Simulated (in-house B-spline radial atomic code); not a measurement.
# Rg⁵⁷⁺: ionisation energy by several methods

How far do functionals differ on the ionisation energy of Rg⁵⁷⁺? Each run solves Rg⁵⁷⁺ and then the next ion ([Kr] 4d10 4f7).

Method: scalar-relativistic (X2C), several functionals, spin-polarised; spherical all-electron atom at the radial basis limit. Code: in-house B-spline radial atomic code version 1.

## Step 1: The system

```
element       : roentgenium (Z = 111)
charge        : +57
electrons     : 54
configuration : [Kr] 4d10 4f8
nucleus       : Fermi, rms radius 6.052 fm
```

The outer shells:

[Kr] 4d10 4f8
```
[Kr] core
4d [↑↓][↑↓][↑↓][↑↓][↑↓]
4f [↑↓][↑ ][↑ ][↑ ][↑ ][↑ ][↑ ]
```

Where spins are not typed, each open shell is filled with up spins first.

The configuration is taken from the isoelectronic series, and need not be the lowest at this charge.

## Step 2: BLYP

The run's settings:

```ini
Z = 111
electrons = 54.0
configuration = [Kr] 4d10 4f8
hamiltonian = x2c
method = b88,lyp
spin_polarised = True
nucleus = fermi
rms_radius = 6.0522139476378785
mass_number = 282
atomic_mass = 282.169343
speed_of_light = 137.035999084
```

The program writes no log. Results of the run, from its result record (rounded, main fields):

```text
status: converged
scf [iteration, energy, orbital gradient]:
  - [1, -43437.440904, 8.74]
  - [2, -43605.9216841, 2.17]
  - [3, -43617.4805807, 0.796]
  - [4, -43619.0622844, 0.292]
  - [5, -43619.2830597, 0.0807]
  - [6, -43619.3022315, 0.00156]
  - [7, -43619.3022362, 1.35e-05]
  - [8, -43619.3022362, 3.56e-07]
energy [hartree]: {"total": -43619.3022362, "kinetic": 62469.6322876, "nuclear": -115012.633325, "coulomb": 9514.74471204, "xc": -591.045910364}
orbitals [hartree, bohr; first row names the columns]:
  - ["name", "occ", "eps", "<r>", "<r^2>", "<1/r>", "r_max"]
  - ["1s up", 1.0, -6950.6966, 0.0089282, 0.00012133, 227.58, 0.004247]
  - ["1s down", 1.0, -6950.6976, 0.0089282, 0.00012133, 227.58, 0.004247]
  - ["2s up", 1.0, -1488.6129, 0.040624, 0.0020367, 56.882, 0.03463]
  - ["2s down", 1.0, -1488.5983, 0.040623, 0.0020365, 56.884, 0.03463]
  - ["2p up", 3.0, -1168.8931, 0.040797, 0.0020697, 32.468, 0.030971]
  - ["2p down", 3.0, -1168.8757, 0.040795, 0.0020694, 32.469, 0.030971]
  - ["3s up", 1.0, -470.94038, 0.10801, 0.013537, 19.126, 0.10096]
  - ["3s down", 1.0, -470.52451, 0.10793, 0.013519, 19.147, 0.10092]
  - ["3p up", 3.0, -384.92816, 0.11611, 0.015781, 12.803, 0.10784]
  - ["3p down", 3.0, -384.44656, 0.11601, 0.015755, 12.817, 0.10777]
  - ["3d up", 5.0, -325.12559, 0.10849, 0.013731, 11.024, 0.08991]
  - ["3d down", 5.0, -324.73391, 0.10837, 0.013699, 11.036, 0.089827]
  - ["4s up", 1.0, -198.73309, 0.22604, 0.057878, 8.1754, 0.22065]
  - ["4s down", 1.0, -198.09155, 0.22625, 0.057982, 8.1594, 0.22074]
  - ["4p up", 3.0, -169.28774, 0.24749, 0.069688, 6.026, 0.24192]
  - ["4p down", 3.0, -168.71963, 0.24779, 0.069848, 6.0136, 0.24205]
  - ["4d up", 5.0, -146.26648, 0.25286, 0.073356, 5.2913, 0.24359]
  - ["4d down", 5.0, -145.70918, 0.25329, 0.073587, 5.2789, 0.24378]
  - ["4f up", 7.0, -127.63083, 0.23402, 0.062163, 4.9281, 0.20061]
  - ["4f down", 1.0, -126.94671, 0.23453, 0.062463, 4.9201, 0.20095]
sum_r [bohr^k]: {"-1": 1133.89, "1": 8.682014, "2": 2.042335}
radius_at_0.001 [bohr]: 0.7731
radius_enclosing [bohr]: {"0.5": 0.1386, "0.9": 0.3085, "0.99": 0.4383}
slater [hartree]:
  F0(4d up,4d up): 3.5483
  F2(4d up,4d up): 1.7928
  F4(4d up,4d up): 1.2189
  F0(4d up,4d down): 3.5452
  F2(4d up,4d down): 1.792
  F4(4d up,4d down): 1.2183
  F0(4d up,4f up): 3.6569
  F2(4d up,4f up): 1.8087
  F4(4d up,4f up): 1.1714
  G1(4d up,4f up): 1.8041
  G3(4d up,4f up): 1.2607
  G5(4d up,4f up): 0.93101
  F0(4d up,4f down): 3.6534
  F2(4d up,4f down): 1.8072
  F4(4d up,4f down): 1.1707
  F0(4d down,4d down): 3.5422
  F2(4d down,4d down): 1.7911
  F4(4d down,4d down): 1.2178
  F0(4d down,4f up): 3.6537
  F2(4d down,4f up): 1.8075
  F4(4d down,4f up): 1.1706
  F0(4d down,4f down): 3.6502
  F2(4d down,4f down): 1.8061
  F4(4d down,4f down): 1.1699
  G1(4d down,4f down): 1.8056
  G3(4d down,4f down): 1.2604
  G5(4d down,4f down): 0.93038
  F0(4f up,4f up): 3.8631
  F2(4f up,4f up): 2.0751
  F4(4f up,4f up): 1.3619
  F6(4f up,4f up): 0.99908
  F0(4f up,4f down): 3.8589
  F2(4f up,4f down): 2.0719
  F4(4f up,4f down): 1.3595
  F6(4f up,4f down): 0.99724
  F0(4f down,4f down): 3.8547
  F2(4f down,4f down): 2.0686
  F4(4f down,4f down): 1.3572
  F6(4f down,4f down): 0.99541
ionisation_energy [hartree]: 128.679866
```

Wall time 0.21 s (1 thread, shared host).

The run also solves the next ion with the same method; the record keeps the difference, ionisation_energy. radius_at_0.001 is where the density falls to 0.001 electrons per bohr³.

Radial density 4πr²n(r) and radial functions P(r) = rR(r):

```csv
r (bohr),4πr²n,4d down,4f down
0.000918,104.4,0.0002,0.0000
0.00132,133.5,0.0005,0.0000
0.00189,163.2,0.0011,0.0000
0.00272,188.6,0.0027,0.0000
0.00390,200.7,0.0065,0.0001
0.00560,192.8,0.0158,0.0002
0.00804,167.1,0.0378,0.0007
0.0115,146.1,0.0876,0.0023
0.0166,162.8,0.1984,0.0081
0.0238,213.6,0.4128,0.0267
0.0342,228.3,0.7745,0.0828
0.0491,184.9,1.2239,0.2329
0.0705,197.4,1.4517,0.5745
0.101,215.7,0.9012,1.1779
0.145,136.6,-0.6303,1.9016
0.209,140.9,-2.0924,2.2177
0.299,92.85,-1.9875,1.6723
0.430,13.52,-0.8079,0.6849
0.617,0.2857,-0.1185,0.1183
0.887,0.0004531,-0.0043,0.0058
```

Clear maxima of the radial density (full grid of the record): 0.0039, 0.029, 0.084, 0.21 bohr.

## Step 3: OLYP

Settings: those of step 2 with these lines changed.

```diff
@@ -4,3 +4,3 @@
 hamiltonian = x2c
-method = b88,lyp
+method = optx,lyp
 spin_polarised = True
```

From the record:

```text
status: converged
scf [iteration, energy, orbital gradient]:
  - [1, -43443.6792042, 8.79]
  - [2, -43613.729094, 2.19]
  - [3, -43625.2168416, 0.806]
  - [4, -43626.7976212, 0.298]
  - [5, -43627.0206956, 0.0804]
  - [6, -43627.0395908, 0.00158]
  - [7, -43627.0395955, 1.73e-05]
  - [8, -43627.0395955, 3.66e-07]
energy [hartree]: {"total": -43627.0395955, "kinetic": 62474.0696443, "nuclear": -115021.077711, "coulomb": 9518.90510181, "xc": -598.936631139}
orbitals [hartree, bohr; first row names the columns]:
  - ["name", "occ", "eps", "<r>"]
  - ["1s up", 1.0, -6949.0016, 0.00893]
  - ["1s down", 1.0, -6949.0029, 0.00893]
  - ["2s up", 1.0, -1488.9651, 0.040628]
  - ["2s down", 1.0, -1488.9437, 0.040626]
  - ["2p up", 3.0, -1169.3436, 0.0408]
  - ["2p down", 3.0, -1169.3199, 0.040798]
  - ["3s up", 1.0, -471.25552, 0.10801]
  - ["3s down", 1.0, -470.81111, 0.10793]
  - ["3p up", 3.0, -385.2533, 0.1161]
  - ["3p down", 3.0, -384.73462, 0.11599]
  - ["3d up", 5.0, -325.50782, 0.10847]
  - ["3d down", 5.0, -325.08463, 0.10833]
  - ["4s up", 1.0, -198.96494, 0.22596]
  - ["4s down", 1.0, -198.29272, 0.22619]
  - ["4p up", 3.0, -169.50461, 0.24734]
  - ["4p down", 3.0, -168.91057, 0.24765]
  - ["4d up", 5.0, -146.49421, 0.2526]
  - ["4d down", 5.0, -145.90665, 0.25304]
  - ["4f up", 7.0, -127.86795, 0.23374]
  - ["4f down", 1.0, -127.13748, 0.2343]
sum_r [bohr^k]: {"-1": 1133.959, "1": 8.67591, "2": 2.038858}
ionisation_energy [hartree]: 128.866612
```

It took 0.19 s on 1 thread, shared host.

## Step 4: RPBE

Settings: those of step 3 with these lines changed.

```diff
@@ -4,3 +4,3 @@
 hamiltonian = x2c
-method = optx,lyp
+method = rpbe,pbe
 spin_polarised = True
```

From the record:

```text
status: converged
scf [iteration, energy, orbital gradient]:
  - [1, -43437.654822, 8.78]
  - [2, -43606.2555768, 2.18]
  - [3, -43617.681426, 0.798]
  - [4, -43619.2501171, 0.293]
  - [5, -43619.4703782, 0.0799]
  - [6, -43619.4892547, 0.00153]
  - [7, -43619.4892592, 1.54e-05]
  - [8, -43619.4892592, 3.73e-07]
energy [hartree]: {"total": -43619.4892592, "kinetic": 62475.8689725, "nuclear": -115018.782863, "coulomb": 9514.67876454, "xc": -591.254133452}
orbitals [hartree, bohr; first row names the columns]:
  - ["name", "occ", "eps", "<r>"]
  - ["1s up", 1.0, -6950.4759, 0.0089274]
  - ["1s down", 1.0, -6950.477, 0.0089274]
  - ["2s up", 1.0, -1488.6139, 0.040622]
  - ["2s down", 1.0, -1488.6003, 0.040621]
  - ["2p up", 3.0, -1168.7551, 0.0408]
  - ["2p down", 3.0, -1168.7388, 0.040798]
  - ["3s up", 1.0, -470.96306, 0.108]
  - ["3s down", 1.0, -470.54848, 0.10792]
  - ["3p up", 3.0, -384.90868, 0.11611]
  - ["3p down", 3.0, -384.42379, 0.11601]
  - ["3d up", 5.0, -325.11324, 0.1085]
  - ["3d down", 5.0, -324.72121, 0.10837]
  - ["4s up", 1.0, -198.77028, 0.22604]
  - ["4s down", 1.0, -198.13075, 0.22626]
  - ["4p up", 3.0, -169.31421, 0.24746]
  - ["4p down", 3.0, -168.75224, 0.24778]
  - ["4d up", 5.0, -146.28817, 0.25282]
  - ["4d down", 5.0, -145.73514, 0.25328]
  - ["4f up", 7.0, -127.64796, 0.234]
  - ["4f down", 1.0, -126.95913, 0.23456]
sum_r [bohr^k]: {"-1": 1133.983, "1": 8.681629, "2": 2.041976}
ionisation_energy [hartree]: 128.690638
```

Run time: 0.17 s. Hardware: 1 thread, shared host.

## Step 5: Results

| method | rung | total energy (hartree) | ΔSCF (eV) | −ε highest (eV) |
| --- | --- | --- | --- | --- |
| BLYP | GGA | -43619.3022 | 3501.56 | 3454.40 (4f down) |
| OLYP | GGA | -43627.0396 | 3506.64 | 3459.59 (4f down) |
| RPBE | GGA | -43619.4893 | 3501.85 | 3454.73 (4f down) |

What this shows: For the ionisation energy the methods span 5.08 eV, from BLYP (3501.56 eV) to OLYP (3506.64 eV), which is 0.15 % of the mean. No tabulated value is at hand. Relativistic terms that a run leaves out are large in so heavy an atom.

Members of this set that are not shown: 1 did not converge; 3 used exact exchange with fractional occupations of an open shell, which is unsound here.

What each method cost (CPU seconds, one thread, shared host; runs marked * also made radial tables):

| method | CPU time |
| --- | --- |
| RPBE | 0.17 s |
| OLYP* | 0.19 s |
| BLYP* | 0.21 s |
